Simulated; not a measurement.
# ZrCoGe: the cost of one run

Computed with an electronic-structure code (DFT PBE, scalar-relativistic, plane waves, PAW, unless a step's input says otherwise).

## Step 1: The starting structure

It takes space group P-6m2 (No. 187, hexagonal). Conventional cell: a = 3.588 Å, b = 3.588 Å, c = 4.873 Å, α = 90.00°, β = 90.00°, γ = 120.00°. Zr (site symmetry -6m2) has 3 Co at 2.07 Å as nearest neighbours. Co (site symmetry -6m2) is surrounded by 3 Zr at 2.07 Å. Around Ge (site symmetry -6m2) lie 2 Co at 2.44 Å.

Structure file:

```cif
data_structure
_symmetry_space_group_name_H-M 'P-6m2'
_symmetry_Int_Tables_number 187
_cell_length_a 3.5877
_cell_length_b 3.5877
_cell_length_c 4.8732
_cell_angle_alpha 90.000
_cell_angle_beta 90.000
_cell_angle_gamma 120.000
_cell_volume 54.32
loop_
_atom_site_label
_atom_site_type_symbol
_atom_site_symmetry_multiplicity
_atom_site_Wyckoff_symbol
_atom_site_fract_x
_atom_site_fract_y
_atom_site_fract_z
_atom_site_occupancy
Zr1 Zr 1 e 0.66667 0.33333 0.00000 1
Co1 Co 1 a 0.00000 0.00000 0.00000 1
Ge1 Ge 1 b 0.00000 0.00000 0.50000 1
```

The cell is invented: random cell by space group and Wyckoff sites (P-6m2, No. 187). Lengths come from tabulated atomic sizes and are only a guess.

## Step 2: A first look at the guess

Contents of input.yaml:

```yaml
crystal:
  lattice:
    - [3.58772065, 0.0, 0.0]
    - [-1.79386033, 3.10705723, 0.0]
    - [0.0, 0.0, 4.8731794]
  atoms:
    - { symbol: Zr, position: [0.66666667, 0.33333333, 0.0] }
    - { symbol: Co, position: [0.0, 0.0, 0.0], spin: 3.0 }
    - { symbol: Ge, position: [0.0, 0.0, 0.5] }
basis:
  ecutwfc: 420
kpoints:
  mp_grid: { grid: [6, 6, 4] }
hamiltonian:
  xc: pbe
scf:
  occupations: { method: gaussian, width: 0.1 }
  lower_state_search: "off"
output:
  forces: true
  stress: true
  eigenvalues: true
  populations: true
magnetization:
  spin_polarized: true
```

On the command line:

```console
dft run input.yaml --threads 1 --pin off --max-ram 2560MiB --backend cpu --events-out ev --progress --plain --runs-dir out
```

What time and memory should one allow on 1 thread of Intel Xeon 6975P-C (Granite Rapids), shared host?

About 8.2 s, with a peak of 0.4 GiB.
